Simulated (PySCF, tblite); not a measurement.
# C₅H₁₃AlOSi: geometry, infrared bands and NMR shifts

Aim: predict the infrared bands and NMR shifts of C₅H₁₃AlOSi (`CC(C)/C(=[CH]\[AlH2])O[SiH3]`).

Computed with tblite 0.8.0 and PySCF 2.14.0, with density-fitted response routines of our own, on a single molecule in the gas phase. Atoms count from 0, in the outputs and in this text.

## 1. The starting structure

21 atoms, charge 0, multiplicity 1; geometry from: force field or distance geometry start.

Bonds of the start (Å): C0–C1 1.52, C1–C2 1.53, C1–C3 1.50, C3–C4 1.32, C4–Al5 1.99, C3–O6 1.41, O6–Si7 1.73, C0–H8 1.13, C0–H9 1.12, C0–H10 1.09, C1–H11 1.09, C2–H12 1.12, C2–H13 1.11, C2–H14 1.09, C4–H15 1.09, Al5–H16 1.62, Al5–H17 1.60, Si7–H18 1.48, Si7–H19 1.46, Si7–H20 1.46.

## 2. Relaxing the molecule with GFN2-xTB

What the job is given:

```
{"job": {"kind": "relax", "xc": "GFN2-xTB", "basis": "xTB"}, "charge": 0, "multiplicity": 1}
C     -0.994400    -1.119000    -0.856300
C      0.278100    -0.934200    -0.053700
C      0.241100    -2.012500     1.033500
C      0.235400     0.453400     0.521700
C      1.249700     1.269600     0.304400
Al     2.734700     0.562400    -0.808000
O     -0.860300     0.873100     1.300100
Si    -2.032900     1.952100     0.626200
H     -1.857600    -1.123900    -0.134400
H     -1.073600    -0.242600    -1.551900
H     -0.993900    -2.018500    -1.475100
H      1.103000    -1.094500    -0.748900
H      0.280000    -1.584600     2.072400
H     -0.681200    -2.616200     0.883400
H      1.079800    -2.704300     0.915100
H      1.268700     2.287600     0.699900
H      3.918500    -0.161400     0.031900
H      3.219700     1.529500    -1.988600
H     -1.377000     2.921600    -0.274600
H     -2.925200     1.147200    -0.206700
H     -2.821500     2.632100     1.650000
```

The run is started by

```console
OMP_NUM_THREADS=1 python probes_run.py task.json out
```

The driver reads the jobs from task.json and runs them one after another.

The program printed:

```text
step      E/eV     max force
  0    -658.29614    2.114
  1    -658.58222    1.541
  2    -658.76830    1.092
  3    -658.86270    0.882
  4    -659.03989    0.584
  5    -659.08462    0.521
  6    -659.12557    0.481
  7    -659.15364    0.347
  8    -659.17089    0.324
  9    -659.18298    0.267
 10    -659.19587    0.331
 11    -659.20764    0.296
 12    -659.21620    0.210
 13    -659.22222    0.168
 14    -659.22785    0.217
 15    -659.23357    0.279
 16    -659.23817    0.222
 17    -659.24181    0.156
 18    -659.24537    0.131
 19    -659.24917    0.146
 20    -659.25315    0.192
 21    -659.25733    0.191
 22    -659.26170    0.134
 23    -659.26634    0.154
 24    -659.27087    0.138
 25    -659.27439    0.150
 26    -659.27715    0.124
 27    -659.27992    0.127
 28    -659.28283    0.124
 29    -659.28573    0.167
 30    -659.28834    0.145
 31    -659.29023    0.082
 32    -659.29156    0.067
 33    -659.29277    0.089
 34    -659.29407    0.109
 35    -659.29548    0.084
 36    -659.29678    0.085
 37    -659.29783    0.072
 38    -659.29881    0.098
 39    -659.30002    0.108
 40    -659.30144    0.087
 41    -659.30279    0.096
 42    -659.30390    0.082
 43    -659.30493    0.088
 44    -659.30619    0.087
 45    -659.30766    0.078
 46    -659.30891    0.069
 47    -659.30981    0.064
 48    -659.31061    0.059
 49    -659.31152    0.086
 50    -659.31262    0.097
 51    -659.31369    0.077
 52    -659.31453    0.054
 53    -659.31519    0.053
 54    -659.31586    0.059
 55    -659.31666    0.063
 56    -659.31757    0.079
 57    -659.31849    0.064
 58    -659.31930    0.062
 59    -659.31992    0.056
 60    -659.32042    0.060
 61    -659.32089    0.067
 62    -659.32138    0.046
 63    -659.32195    0.066
 64    -659.32265    0.066
 65    -659.32342    0.070
 66    -659.32406    0.059
 67    -659.32452    0.043
 68    -659.32482    0.038
 69    -659.32510    0.042
 70    -659.32548    0.047
 71    -659.32597    0.047
 72    -659.32652    0.049
 73    -659.32710    0.050
 74    -659.32785    0.070
 75    -659.32914    0.099
 76    -659.33141    0.138
 77    -659.33473    0.165
 78    -659.33856    0.167
 79    -659.34283    0.191
 80    -659.34421    0.241
 81    -659.34928    0.179
 82    -659.35217    0.153
 83    -659.35621    0.088
 84    -659.35969    0.161
 85    -659.36218    0.122
 86    -659.36469    0.124
 87    -659.36910    0.124
 88    -659.37377    0.152
 89    -659.37585    0.266
 90    -659.38195    0.288
 91    -659.38754    0.148
 92    -659.39243    0.165
 93    -659.39724    0.189
 94    -659.40307    0.215
 95    -659.40921    0.202
 96    -659.41632    0.149
 97    -659.42065    0.323
 98    -659.42600    0.268
 99    -659.43122    0.143
100    -659.43536    0.147
101    -659.43857    0.138
102    -659.44299    0.121
103    -659.44764    0.121
104    -659.45150    0.118
105    -659.45358    0.180
106    -659.45618    0.092
107    -659.45809    0.081
108    -659.45966    0.111
109    -659.46102    0.090
110    -659.46233    0.070
111    -659.46333    0.067
112    -659.46407    0.056
113    -659.46457    0.040
114    -659.46494    0.048
115    -659.46523    0.039
116    -659.46544    0.030
117    -659.46563    0.026
118    -659.46577    0.024
119    -659.46588    0.024
120    -659.46598    0.018
121    -659.46606    0.019
122    -659.46614    0.018
123    -659.46622    0.022
124    -659.46633    0.030
125    -659.46651    0.033
126    -659.46672    0.031
127    -659.46692    0.031
128    -659.46709    0.034
129    -659.46726    0.037
130    -659.46749    0.036
131    -659.46780    0.040
132    -659.46814    0.045
133    -659.46851    0.045
134    -659.46891    0.048
135    -659.46941    0.053
136    -659.47002    0.052
137    -659.47075    0.059
138    -659.47172    0.075
139    -659.47317    0.125
140    -659.47447    0.124
141    -659.47659    0.182
142    -659.47874    0.165
143    -659.48039    0.133
144    -659.48140    0.062
145    -659.48212    0.083
146    -659.48321    0.059
147    -659.48408    0.057
148    -659.48509    0.075
149    -659.48616    0.084
150    -659.48756    0.081
151    -659.48868    0.081
152    -659.48981    0.078
153    -659.49081    0.070
154    -659.49208    0.081
155    -659.49349    0.066
156    -659.49482    0.081
157    -659.49605    0.080
158    -659.49689    0.076
159    -659.49733    0.063
160    -659.49787    0.068
161    -659.49835    0.037
162    -659.49892    0.049
163    -659.49956    0.060
164    -659.50018    0.068
165    -659.50087    0.062
166    -659.50156    0.060
167    -659.50223    0.061
168    -659.50289    0.048
169    -659.50351    0.046
170    -659.50406    0.057
171    -659.50459    0.061
172    -659.50526    0.060
173    -659.50610    0.058
174    -659.50708    0.074
175    -659.50811    0.087
176    -659.50920    0.067
177    -659.51016    0.064
178    -659.51130    0.079
179    -659.51238    0.080
180    -659.51383    0.085
181    -659.51497    0.065
182    -659.51612    0.058
183    -659.51695    0.056
184    -659.51792    0.057
185    -659.51865    0.068
186    -659.51928    0.065
187    -659.51976    0.042
188    -659.52012    0.031
189    -659.52029    0.024
190    -659.52044    0.023
191    -659.52061    0.027
192    -659.52079    0.026
193    -659.52092    0.019
194    -659.52101    0.018
195    -659.52108    0.015
196    -659.52117    0.018
197    -659.52126    0.015
198    -659.52134    0.014
199    -659.52140    0.014
200    -659.52144    0.014
201    -659.52150    0.016
202    -659.52157    0.016
203    -659.52167    0.025
204    -659.52180    0.030
205    -659.52195    0.029
206    -659.52213    0.025
207    -659.52234    0.034
208    -659.52259    0.037
209    -659.52286    0.037
210    -659.52311    0.039
211    -659.52331    0.035
212    -659.52349    0.028
213    -659.52366    0.026
214    -659.52377    0.016
215    -659.52382    0.013
216    -659.52387    0.012
217    -659.52390    0.012
218    -659.52393    0.011
219    -659.52395    0.011
220    -659.52396    0.007
```

Hardware: 1 thread of Intel Xeon at 2.50GHz, shared host.

Along the way: (not every step is listed)

```
step  energy from step 0 (eV)  largest force (eV/Å)
   0                   0.0000                2.1137
   1                  -0.2861                1.5408
   2                  -0.4722                1.0925
   3                  -0.5666                0.8821
   4                  -0.7437                0.5839
   5                  -0.7885                0.5207
   6                  -0.8294                0.4810
   7                  -0.8575                0.3472
   8                  -0.8747                0.3238
  28                  -0.9867                0.1238
  48                  -1.0145                0.0586
  68                  -1.0287                0.0381
  88                  -1.0776                0.1519
 108                  -1.1635                0.1106
 128                  -1.1709                0.0340
 148                  -1.1889                0.0749
 168                  -1.2067                0.0481
 188                  -1.2240                0.0314
 208                  -1.2264                0.0371
 215                  -1.2277                0.0135
 216                  -1.2277                0.0117
 217                  -1.2278                0.0120
 218                  -1.2278                0.0108
 219                  -1.2278                0.0115
 220                  -1.2278                0.0073
```

Close pairs (by a distance rule), those that changed most:

| bond | before (Å) | after (Å) | change (Å) |
| --- | --- | --- | --- |
| O6–Si7 | 1.730 | 1.628 | -0.102 |
| Al5–H16 | 1.622 | 1.556 | -0.066 |
| C3–O6 | 1.408 | 1.347 | -0.061 |
| Al5–H17 | 1.601 | 1.552 | -0.049 |
| C0–H8 | 1.125 | 1.088 | -0.037 |
| C2–H12 | 1.124 | 1.090 | -0.034 |
| C0–H9 | 1.122 | 1.088 | -0.034 |
| C4–Al5 | 1.986 | 1.960 | -0.026 |

The final coordinates are the input of the step that follows.

## 3. Harmonic vibrations with GFN2-xTB

What the job is given:

```
{"job": {"kind": "ir", "xc": "GFN2-xTB", "basis": "xTB"}, "charge": 0, "multiplicity": 1}
C     -0.748614    -1.397307    -1.300133
C      0.263724    -0.909159    -0.271522
C      0.269214    -1.782599     0.979270
C      0.013215     0.529923     0.114652
C      1.014376     1.428124     0.161660
Al     2.728539     0.589076    -0.283135
O     -1.275400     0.777104     0.420008
Si    -2.071696     2.104329     0.923806
H     -1.751065    -1.343579    -0.881180
H     -0.712157    -0.777107    -2.193175
H     -0.540280    -2.427143    -1.580777
H      1.281131    -0.939368    -0.719511
H      1.075499    -1.466344     1.640885
H     -0.677113    -1.685047     1.506628
H      0.418800    -2.827324     0.716066
H      0.716996     2.429479     0.475971
H      3.499562    -0.299315     0.735549
H      3.413406     0.728493    -1.668697
H     -1.954860     3.187721    -0.053311
H     -3.412087     1.542573     0.998053
H     -1.560111     2.554414     2.219462
```

The program printed:

```text
mode    cm-1     km/mol
  1      44.4      0.11
  2      53.5      0.36
  3      84.8      0.12
  4      91.9      0.89
  5     117.3      0.16
  6     140.7      0.41
  7     156.9      1.18
  8     203.7      0.12
  9     212.0      0.13
 10     231.7      0.28
 11     248.9      0.10
 12     318.0      0.38
 13     417.7      0.87
 14     462.3     89.68
 15     528.0      7.31
 16     575.3    228.81
 17     595.2     52.60
 18     625.4    116.61
 19     630.7     49.58
 20     673.2     10.82
 21     757.2    173.42
 22     758.0     88.05
 23     791.8    916.42
 24     805.8    115.15
 25     820.0    182.15
 26     824.0     49.47
 27     879.8     38.25
 28     943.6      0.89
 29     962.3     17.65
 30     988.3      0.88
 31    1088.4    147.00
 32    1141.2      1.69
 33    1159.6     95.97
 34    1177.8     20.21
 35    1256.4    109.86
 36    1284.7      6.11
 37    1299.7     65.33
 38    1391.9     10.09
 39    1408.1      2.95
 40    1482.1      1.89
 41    1482.7      1.99
 42    1491.0      5.32
 43    1496.9     10.16
 44    1577.4    278.07
 45    1731.7    327.62
 46    1757.4    282.07
 47    2242.7    386.56
 48    2266.2    161.53
 49    2335.9    243.88
 50    2717.6    229.58
 51    2951.1     53.98
 52    3006.2     23.36
 53    3029.4      4.53
 54    3033.1     27.33
 55    3034.7     42.35
 56    3037.1     30.87
 57    3039.8     21.33
```

The strongest bands and the atoms that carry them (share of the mass-weighted mode):

```csv
cm⁻¹,km/mol,atoms
575,228.8,"H16 40 %, H17 33 %, Al5 13 %"
792,916.4,"H16 26 %, H17 24 %, Al5 10 %"
1577,278.1,"C3 59 %, C4 36 %"
1732,327.6,H16 92 %
1757,282.1,H17 93 %
2243,386.6,"H20 53 %, H18 43 %"
2336,243.9,H19 96 %
2718,229.6,H11 94 %
```

## 4. Shielding tensors: PBE0/pcSseg-1

The job, as its differences from that of step 3:

```diff
@@ -1,2 +1,2 @@
-{"job": {"kind": "ir", "xc": "GFN2-xTB", "basis": "xTB"}, "charge": 0, "multiplicity": 1}
+{"job": {"kind": "nmr", "xc": "PBE0", "basis": "pcSseg-1"}, "charge": 0, "multiplicity": 1}
 C     -0.748614    -1.397307    -1.300133
```

With the program's defaults for keys left out, this is: GIAO PBE0/pcSseg-1 NMR shielding, non-relativistic, gas phase.

The program printed:

```text
coarse grid: 17824 points
cycle   1  E = -804.7063773686  dE =  7.540e-01  |g| = 7.188e-01  |ddm| = 4.028e+00
cycle   2  E = -804.6266191329  dE =  7.976e-02  |g| = 9.729e-01  |ddm| = 1.375e+00
cycle   3  E = -804.8117079340  dE = -1.851e-01  |g| = 1.185e-01  |ddm| = 8.916e-01
cycle   4  E = -804.8138258120  dE = -2.118e-03  |g| = 5.243e-02  |ddm| = 1.229e-01
cycle   5  E = -804.8144075450  dE = -5.817e-04  |g| = 1.891e-02  |ddm| = 5.694e-02
cycle   6  E = -804.8144932788  dE = -8.573e-05  |g| = 4.656e-03  |ddm| = 2.079e-02
cycle   7  E = -804.8144988880  dE = -5.609e-06  |g| = 7.345e-04  |ddm| = 5.241e-03
final grid: 160904 points
cycle   8  E = -804.8715744187  dE = -2.994e-05  |g| = 1.090e-02  |ddm| = 3.284e-02
cycle   9  E = -804.8715509794  dE =  2.344e-05  |g| = 1.550e-02  |ddm| = 1.985e-02
cycle  10  E = -804.8715993545  dE = -4.838e-05  |g| = 1.636e-03  |ddm| = 1.191e-02
cycle  11  E = -804.8715999136  dE = -5.591e-07  |g| = 3.077e-04  |ddm| = 1.638e-03
cycle  12  E = -804.8715999301  dE = -1.648e-08  |g| = 1.610e-04  |ddm| = 4.242e-04
cycle  13  E = -804.8715999364  dE = -6.329e-09  |g| = 2.689e-05  |ddm| = 1.446e-04
cycle  14  E = -804.8715999366  dE = -1.539e-10  |g| = 6.496e-06  |ddm| = 2.922e-05
converged SCF energy = -804.8715999366

GIAO shielding tensors (ppm)
atom      isotropic    diamagn.    paramagn.     s11        s22        s33       span
  0 C      165.285     247.034     -81.749    151.694    157.718    186.444     34.750
  1 C      132.481     249.888    -117.407    113.798    131.714    151.932     38.133
  2 C      162.592     248.397     -85.805    142.086    159.635    186.055     43.969
  3 C        9.312     256.168    -246.855   -121.382     50.801     98.518    219.900
  4 C       84.779     260.028    -175.249     -0.642    101.953    153.027    153.669
  5 Al     318.530     796.448    -477.918    261.701    296.063    397.825    136.125
  6 O      216.863     402.632    -185.769    102.426    243.464    304.700    202.274
  7 Si     393.124     881.434    -488.310    355.961    357.870    465.542    109.581
  8 H       30.003      31.268      -1.265     25.799     29.718     34.490      8.691
  9 H       30.426      30.616      -0.191     26.510     27.971     36.795     10.285
 10 H       30.644      30.132       0.512     26.465     28.294     37.174     10.709
 11 H       31.139      35.961      -4.822     28.109     30.710     34.598      6.488
 12 H       29.985      31.032      -1.047     25.695     28.553     35.708     10.013
 13 H       30.210      31.346      -1.136     26.173     29.822     34.636      8.463
 14 H       30.664      30.438       0.226     26.530     28.241     37.222     10.692
 15 H       27.128      33.460      -6.332     24.686     25.542     31.156      6.470
 16 H       26.346      29.701      -3.355     23.376     25.767     29.896      6.520
 17 H       26.364      29.419      -3.055     23.662     24.698     30.731      7.068
 18 H       26.660      29.926      -3.265     23.523     24.828     31.630      8.106
 19 H       26.867      29.827      -2.960     22.836     25.818     31.947      9.111
 20 H       26.673      29.939      -3.266     23.515     24.909     31.595      8.079
```

Run time: 2.4 min. Hardware: 1 thread of Intel Xeon at 2.50GHz, shared host; peak memory 0.98 GiB.

The references, computed at this level on geometries of the same kind, shield at (ppm): ¹H TMS 31.72, ¹³C TMS 186.9, ²⁹Si TMS 349.2, ¹⁷O H2O 336.1, ²⁷Al AlH4- 490.0. Their shielding less the atom's gives the shift. The references are single molecules in the gas phase, so shifts against H2O, NH3, PH3, H3PO4 or CFCl3 are not on the usual liquid scales and can be off by tens of ppm. Shifts against hydride references such as AlH4− lie on their own scale. Atoms listed in one row are averaged.

```
                     atoms                                                  environment  σ (ppm)  δ (ppm)
                        C3                                 alkene carbon bearing oxygen      9.3    177.6
                        C4                β carbon of an enol-ether or enamine type C=C     84.8    102.1
                        C1                                               allylic sp3 CH    132.5     54.4
                    C0, C2                                                methyl carbon    163.9     23.0
                  H16, H17                         hydrogen on an aluminium bonded to C    26.35     5.36
             H18, H19, H20                            hydrogen on a silicon bonded to O    26.73     4.98
                       H15  hydrogen on a β carbon of an enol-ether or enamine type C=C    27.13     4.59
H8, H9, H10, H12, H13, H14                                  hydrogen on a methyl carbon    30.32     1.40
                       H11                                hydrogen on an allylic sp3 CH    31.14     0.58
                       Al5                                   aluminium bonded to C, 2 H    318.5    171.4
                        O6                                       oxygen bonded to C, Si    216.9    119.2
                       Si7                                     silicon bonded to O, 3 H    393.1    -44.0
```

The run also stored atomic charges by several schemes (e):

| atoms | Mulliken | IAO | Hirshfeld | ESP fit |
| --- | --- | --- | --- | --- |
| C0, C2 | -0.18 | -0.42 | -0.12 | -0.41 |
| C1 | -0.43 | -0.07 | 0.00 | 0.46 |
| C3 | 0.18 | 0.22 | 0.08 | 0.12 |
| C4 | -0.40 | -0.59 | -0.26 | -0.84 |
| Al5 | 0.77 | 0.72 | 0.46 | 1.04 |
| O6 | -0.61 | -0.59 | -0.18 | -0.28 |
| Si7 | 0.67 | 0.87 | 0.39 | 0.56 |

Mayer bond orders: C0–C1 1.03, C1–C2 1.01, C1–C3 0.98, C3–C4 1.86, C4–Al5 0.83, C3–O6 0.95, O6–Si7 0.91.

Orbitals, density, ELF and potential are computed afterwards from the orbital file.

Frontier orbitals at PBE0/pcSseg-1, with the share of their density that lies nearest to each atom:

| orbital | energy (eV) | lies on |
| --- | --- | --- |
| HOMO | -6.73 | C4 39 %; C3 21 %; O6 15 % |
| LUMO | -1.12 | Al5 37 %; H11, H16, H17 about 15 % each |

ELF in a plane through or near 8 of the atoms.

Ten even steps from '0' (0.00) to '9' (1.00):
```
0000000000000000000000000000
0000000000000000000000000000
0000000000000000000000000000
0000000121001101220000000000
0000000220004526994000000000
0000001315835879997000000000
0000002325817838993011100000
0000001220026536300256420000
0000000005511455213114530000
0000000069976854778372110000
0000000059931956538131541000
0000000002421413887289997000
0000000000146300462199999000
0000000000012462000099997000
0000000001211697000036630000
0000000000100264000000000000
0000000000000000000000000000
0000000000000000000000000000
0000000000000000000000000000
0000000000000000000000000000
```
The map spans 12.5 Å across and 10.6 Å up, centred on the molecule. Atoms in the plane (x, y in Å): C1 (-0.9, -0.5), C3 (0.3, 0.4), C4 (0.2, 1.7), Al5 (-1.7, 2.3), O6 (1.5, -0.3), Si7 (3.1, 0.2), H15 (1.2, 2.3), H19 (3.7, -1.2).

On the surface of density 0.002 e/bohr³ the electrostatic potential runs from -0.73 to 2.41 V.

## 5. Summary of results

| quantity | value |
| --- | --- |
| strongest single infrared mode (GFN2-xTB) | 792 cm⁻¹, 916 km/mol |
| zero-point energy (GFN2-xTB) | 97.0 kcal/mol |
| ¹³C shifts against TMS (PBE0/pcSseg-1, means over atoms taken as alike) | 177.6, 102.1, 54.4, 23.0 ppm |
| ¹H shifts against TMS (PBE0/pcSseg-1, means over atoms taken as alike) | 5.36, 4.98, 4.59, 1.40, 0.58 ppm |
| ²⁷Al shifts against AlH4- (PBE0/pcSseg-1) | 171.4 ppm |
| ¹⁷O shifts against H2O (PBE0/pcSseg-1) | 119.2 ppm |
| ²⁹Si shifts against TMS (PBE0/pcSseg-1) | -44.0 ppm |
| surface potential, least and greatest | -0.73 V and 2.41 V |

Over 220 steps the energy fell by 1.228 eV; of the close pairs, O6–Si7 changed most, 1.730 to 1.628 Å. No mode is imaginary among the 57: a minimum at this level. The strongest single mode, at 792 cm⁻¹, is spread over many atoms; the largest shares are those of H16, H17. Unscaled tight-binding wavenumbers are off by several per cent, some by more. Its intensities can rank the bands wrongly. C3 (alkene carbon bearing oxygen) lies farthest downfield among carbon, at 177.6 ppm; an sp2 carbon further deshielded by the attached heteroatom. At PBE0/pcSseg-1: The largest span, 220 ppm, is at C3, where the paramagnetic term is -247 ppm. By nearest atom (PBE0/pcSseg-1), the HOMO sits on C4 39 %; C3 21 % and the LUMO on Al5 37 %; H11, H16, H17 about 15 % each.
